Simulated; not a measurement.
# Mg2Cu: the cost of one run

Program: an electronic-structure code. Level of theory: DFT PBE, scalar-relativistic, plane waves, PAW. These are calculated values, not measurements.

**1. Starting point**

It takes space group Fd-3m (No. 227, cubic). The conventional cell has a = 7.629 Å, b = 7.629 Å, c = 7.629 Å, α = 90.00°, β = 90.00°, γ = 90.00°. Mg (site symmetry -3m) has 6 Mg at 2.70 Å as nearest neighbours. Cu (site symmetry -43m) is surrounded by 12 Mg at 3.16 Å and 4 Cu at 3.30 Å.

Structure file:

```
Mg Cu
1.0
     0.00000    3.81438    3.81438
     3.81438    0.00000    3.81438
     3.81438    3.81438    0.00000
Mg Cu
4 2
Direct
  0.62500 0.62500 0.62500
  0.12500 0.62500 0.62500
  0.62500 0.62500 0.12500
  0.62500 0.12500 0.62500
  0.00000 0.00000 0.00000
  0.25000 0.25000 0.25000
```

This is candidate A: cubic Laves (C15) type (Fd-3m, No. 227).

(A quick probe on a coarse mesh, which set the mesh and smearing, is not shown.)

**3. Relaxing cell and atoms (candidate A)**

input.yaml reads:

```yaml
crystal:
  lattice:
    - [0.0, 3.8143760739, 3.8143760739]
    - [3.8143760739, 0.0, 3.8143760739]
    - [3.8143760739, 3.8143760739, 0.0]
  atoms:
    - { symbol: Mg, position: [0.625, 0.625, 0.625] }
    - { symbol: Mg, position: [0.125, 0.625, 0.625] }
    - { symbol: Mg, position: [0.625, 0.625, 0.125] }
    - { symbol: Mg, position: [0.625, 0.125, 0.625] }
    - { symbol: Cu, position: [0.0, 0.0, 0.0] }
    - { symbol: Cu, position: [0.25, 0.25, 0.25] }
basis:
  ecutwfc: 420
kpoints:
  mp_grid: { grid: [8, 8, 8] }
hamiltonian:
  xc: pbe
scf:
  occupations: { method: gaussian, width: 0.1 }
output:
  forces: true
  stress: true
  eigenvalues: true
relax:
  adjacent_minimum: "off"
  f_tol: 0.01
  max_steps: 80
  cell: { stress_tol: 0.05 }
```

On the command line:

```bash
$ dft run input.yaml --threads 1 --pin off --max-ram 2560MiB --backend cpu --events-out ev --progress --plain --runs-dir out
```

What time and memory should one allow on 1 thread of Intel Xeon Platinum 8375C at 2.90GHz (Ice Lake), shared host?

About 36 s, with a peak of 0.5 GiB.
